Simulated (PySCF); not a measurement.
**ThOS: forces at shaken geometries**

Aim: move all atoms of relaxed ThOS at random and read energies and forces. The species was built from a template and needn't be a known compound.

Computed with PySCF 2.14.0. Level: B3LYP, Th Stuttgart RSC 1997 with ECP60, O def2-SVP, S def2-SVP; scalar-relativistic core potentials, no spin–orbit coupling.

3 further runs of the same task are left out: 2 for a known fault of the program, 1 that didn't finish.

**1. Where the work starts**

3 atoms, charge 0, spin multiplicity 1.

Bond lengths: Th1–O2 1.876 Å, Th1–S3 2.460 Å. Angles: O2–Th1–S3 115.7°.

As a file:

```mol
OSTh
  3D, bonds by distance, orders not assigned

  3  2  0  0  0  0  0  0  0  0999 V2000
   -0.6340   -0.0000    0.2397 Th  0  0
    0.5767    0.0000    1.6721 O   0  0
    0.3708    0.0000   -2.0054 S   0  0
  1  2  8  0
  1  3  8  0
M  END
```

Formal oxidation states: Th +4. An earlier session relaxed this geometry at B3LYP, Th Stuttgart RSC 1997 with ECP60, O def2-SVP, S def2-SVP (singlet, point group Cs).

Its energy there is -881.080032 Eh.

**2. Atoms moved at random, σ = 0.06 Å**

run.py (the lines that set the calculation) reads:

```python
mol = gto.M(atom='''
Th    -0.72587    -0.03841     0.33617
O      0.68055     0.01616     1.58122
S      0.35877     0.02225    -2.01102''',
    basis={'Th': 'Stuttgart RSC 1997', 'O': 'def2-SVP', 'S': 'def2-SVP'},
    ecp={'Th': 'Stuttgart RSC 1997'},
    charge=0, spin=0)
mf = dft.RKS(mol, xc='B3LYP')
mf.grids.atom_grid = (50, 194)  # f atoms: unpruned, at least (60, 302)
mf = mf.density_fit()  # fitting sets: Th AutoAux, O def2-universal-JKFIT, S def2-universal-JKFIT
mf.conv_tol = 1e-08; mf.max_cycle = 55
mf.kernel(dm0)  # dm0: the density of the relaxed state
```

Run with:

```sh
> OMP_NUM_THREADS=2 python run.py
```

The program printed:

```text
init E= -880.997184511163
  HOMO = -0.24152349153265  LUMO = -0.139630989830823  gap/eV = 2.77264
cycle= 1 E= -881.065307395951  delta_E= -0.0681  |g|= 0.173  |ddm|= 0.569
  HOMO = -0.17801743549654  LUMO = -0.124185512092534  gap/eV = 1.46484
cycle= 2 E= -881.001462884424  delta_E= 0.0638  |g|= 0.538  |ddm|= 0.74
  HOMO = -0.200694912090545  LUMO = -0.112707445589679  gap/eV = 2.39426
cycle= 3 E= -881.071941242799  delta_E= -0.0705  |g|= 0.0685  |ddm|= 0.568
  HOMO = -0.201669268108897  LUMO = -0.116538815449417  gap/eV = 2.31652
cycle= 4 E= -881.073041988422  delta_E= -0.0011  |g|= 0.0196  |ddm|= 0.132
  HOMO = -0.203152528727797  LUMO = -0.116414725828144  gap/eV = 2.36026
cycle= 5 E= -881.07312958403  delta_E= -8.76e-05  |g|= 0.00751  |ddm|= 0.0531
  HOMO = -0.202446913039535  LUMO = -0.116481264724153  gap/eV = 2.33924
cycle= 6 E= -881.073135122365  delta_E= -5.54e-06  |g|= 0.00542  |ddm|= 0.0141
  HOMO = -0.202879642013775  LUMO = -0.11638836239481  gap/eV = 2.35355
cycle= 7 E= -881.073144115618  delta_E= -8.99e-06  |g|= 0.000837  |ddm|= 0.00681
  HOMO = -0.202937432540803  LUMO = -0.116414388981343  gap/eV = 2.35441
cycle= 8 E= -881.073144216694  delta_E= -1.01e-07  |g|= 0.000324  |ddm|= 0.00202
  HOMO = -0.202937827110913  LUMO = -0.116430579441084  gap/eV = 2.35398
cycle= 9 E= -881.073144253486  delta_E= -3.68e-08  |g|= 6.37e-05  |ddm|= 0.00113
  HOMO = -0.202930572396988  LUMO = -0.116429177046837  gap/eV = 2.35382
cycle= 10 E= -881.073144254887  delta_E= -1.4e-09  |g|= 1.99e-05  |ddm|= 0.000159
  HOMO = -0.202936270193771  LUMO = -0.116429456435597  gap/eV = 2.35397
Extra cycle  E= -881.073144254727  delta_E= 1.6e-10  |g|= 3.72e-05  |ddm|= 0.000103
converged SCF energy = -881.073144254727
```

Wall time 4.7 s (2 threads of Arm Neoverse V1, shared host).

Result: E = -881.073144 Eh (+0.187 eV from the relaxed state), HOMO -5.52 eV, LUMO -3.17 eV, Mulliken charge on Th1 +0.70 e, largest force component 1.717 eV/Å. 

```csv
atom,Fx,Fy,Fz (eV/Å)
Th1,1.673,0.077,-1.622
O2,-0.614,-0.024,-0.094
S3,-1.060,-0.053,1.717
```

**3. Atoms moved at random, σ = 0.1 Å**

run.py (the lines that set the calculation): that of step 2 with these lines changed.

```diff
@@ -1,5 +1,5 @@
 mol = gto.M(atom='''
-Th    -0.72587    -0.03841     0.33617
-O      0.68055     0.01616     1.58122
-S      0.35877     0.02225    -2.01102''',
+Th    -0.55221    -0.04938     0.17737
+O      0.64237     0.07128     1.62765
+S      0.22330    -0.02190    -1.89865''',
     basis={'Th': 'Stuttgart RSC 1997', 'O': 'def2-SVP', 'S': 'def2-SVP'},
```

Run with:

```sh
> OMP_NUM_THREADS=2 python run.py
```

The program printed:

```text
init E= -881.142524320118
  HOMO = -0.188503458348864  LUMO = -0.0943579642978176  gap/eV = 2.56183
cycle= 1 E= -881.027172494476  delta_E= 0.115  |g|= 0.279  |ddm|=  0.7
  HOMO = -0.216443336038456  LUMO = -0.0833319904957654  gap/eV = 3.62214
cycle= 2 E= -880.969124038864  delta_E= 0.058  |g|= 0.536  |ddm|= 1.16
  HOMO = -0.220011877236965  LUMO = -0.101713655423616  gap/eV = 3.21906
cycle= 3 E= -881.051095076751  delta_E= -0.082  |g|= 0.0426  |ddm|= 0.818
  HOMO = -0.21771088228327  LUMO = -0.100439306191688  gap/eV = 3.19112
cycle= 4 E= -881.051099638312  delta_E= -4.56e-06  |g|= 0.0469  |ddm|= 0.0996
  HOMO = -0.217479365383476  LUMO = -0.101316900442923  gap/eV = 3.16094
cycle= 5 E= -881.051511484851  delta_E= -0.000412  |g|= 0.0103  |ddm|= 0.0471
  HOMO = -0.218020554904647  LUMO = -0.101447796789309  gap/eV = 3.17211
cycle= 6 E= -881.05153146965  delta_E= -2e-05  |g|= 0.00375  |ddm|= 0.0194
  HOMO = -0.217917695156781  LUMO = -0.101304551357671  gap/eV = 3.17321
cycle= 7 E= -881.051535072146  delta_E= -3.6e-06  |g|= 0.000609  |ddm|= 0.00677
  HOMO = -0.217847911494112  LUMO = -0.101253660337316  gap/eV = 3.17269
cycle= 8 E= -881.051535275659  delta_E= -2.04e-07  |g|= 0.000233  |ddm|= 0.00245
  HOMO = -0.217854857538199  LUMO = -0.10125816995392  gap/eV = 3.17276
cycle= 9 E= -881.051535302283  delta_E= -2.66e-08  |g|= 6.39e-05  |ddm|= 0.000861
  HOMO = -0.217857825387471  LUMO = -0.101261238846647  gap/eV = 3.17275
cycle= 10 E= -881.051535305228  delta_E= -2.94e-09  |g|= 2.05e-05  |ddm|= 0.000321
  HOMO = -0.217853387380946  LUMO = -0.101258453121583  gap/eV = 3.17271
Extra cycle  E= -881.051535305327  delta_E= -9.96e-11  |g|= 2.47e-05  |ddm|= 9.81e-05
converged SCF energy = -881.051535305327
```

It took 4.8 s on 2 threads of Arm Neoverse V1, shared host.

Result: E = -881.051535 Eh (+0.775 eV from the relaxed state), HOMO -5.93 eV, LUMO -2.76 eV, Mulliken charge on Th1 +0.65 e, largest force component 6.667 eV/Å. 

```csv
atom,Fx,Fy,Fz (eV/Å)
Th1,-3.159,-0.151,6.560
O2,0.427,0.037,0.107
S3,2.733,0.115,-6.667
```

**4. Atoms moved at random, σ = 0.15 Å**

run.py (the lines that set the calculation): that of step 3 with these lines changed.

```diff
@@ -1,5 +1,5 @@
 mol = gto.M(atom='''
-Th    -0.55221    -0.04938     0.17737
-O      0.64237     0.07128     1.62765
-S      0.22330    -0.02190    -1.89865''',
+Th    -0.51497    -0.08880     0.17125
+O      0.40599     0.07433     1.88325
+S      0.42243     0.01447    -2.14812''',
     basis={'Th': 'Stuttgart RSC 1997', 'O': 'def2-SVP', 'S': 'def2-SVP'},
```

Run with:

```sh
> OMP_NUM_THREADS=2 python run.py
```

The program printed:

```text
init E= -880.909625306557
  HOMO = -0.264391842562797  LUMO = -0.162795155319452  gap/eV = 2.76459
cycle= 1 E= -881.039887484206  delta_E= -0.13  |g|= 0.399  |ddm|= 0.92
  HOMO = -0.175015825763815  LUMO = -0.115944838771102  gap/eV = 1.60740
cycle= 2 E= -880.755431623191  delta_E= 0.284  |g|= 1.26  |ddm|= 1.23
  HOMO = -0.212646474079353  LUMO = -0.110085301075654  gap/eV = 2.79083
cycle= 3 E= -881.068202155848  delta_E= -0.313  |g|= 0.158  |ddm|= 0.859
  HOMO = -0.212743171891432  LUMO = -0.118819751065744  gap/eV = 2.55579
cycle= 4 E= -881.072029697995  delta_E= -0.00383  |g|= 0.0788  |ddm|= 0.327
  HOMO = -0.218633474942959  LUMO = -0.116206799904258  gap/eV = 2.78717
cycle= 5 E= -881.07345019279  delta_E= -0.00142  |g|= 0.0329  |ddm|= 0.156
  HOMO = -0.216089947846697  LUMO = -0.117119143932604  gap/eV = 2.69313
cycle= 6 E= -881.073773762431  delta_E= -0.000324  |g|= 0.00845  |ddm|= 0.0494
  HOMO = -0.216146991157645  LUMO = -0.116823905636307  gap/eV = 2.70272
cycle= 7 E= -881.07378862241  delta_E= -1.49e-05  |g|= 0.00203  |ddm|= 0.0145
  HOMO = -0.216185502222605  LUMO = -0.116784633975049  gap/eV = 2.70484
cycle= 8 E= -881.073789459503  delta_E= -8.37e-07  |g|= 0.000355  |ddm|= 0.00462
  HOMO = -0.216226042455019  LUMO = -0.116808351221547  gap/eV = 2.70529
cycle= 9 E= -881.073789499131  delta_E= -3.96e-08  |g|= 0.000161  |ddm|= 0.00146
  HOMO = -0.216208220833027  LUMO = -0.116803144382979  gap/eV = 2.70495
cycle= 10 E= -881.073789505504  delta_E= -6.37e-09  |g|= 4.43e-05  |ddm|= 0.00037
  HOMO = -0.21621601228333  LUMO = -0.116805962771415  gap/eV = 2.70509
Extra cycle  E= -881.073789503506  delta_E= 2e-09  |g|= 0.000115  |ddm|= 0.000255
converged SCF energy = -881.073789503506
```

It took 4.7 s on 2 threads of Arm Neoverse V1, shared host.

It gives: E = -881.073790 Eh (+0.170 eV from the relaxed state), HOMO -5.88 eV, LUMO -3.18 eV, Mulliken charge on Th1 +0.71 e, largest force component 2.291 eV/Å. 

```csv
atom,Fx,Fy,Fz (eV/Å)
Th1,1.071,0.172,1.590
O2,-0.984,-0.181,-2.291
S3,-0.087,0.009,0.700
```

**5. The displacements side by side**

| σ (Å) | energy rise (eV) | harmonic estimate −½ F·u (eV) | largest force component (eV/Å) |
| --- | --- | --- | --- |
| 0.06 | 0.187 | 0.183 | 1.72 |
| 0.1 | 0.775 | 0.875 | 6.67 |
| 0.15 | 0.170 | 0.215 | 2.29 |

Every displacement raises the energy. For a harmonic well the rise equals −½ F·u; the two differ by at most 27 % here (a move with σ = 0.15 Å), from anharmonicity, the grid and the small forces left at the relaxed point. These are double-zeta-type bases without diffuse functions. Spin–orbit coupling is left out.
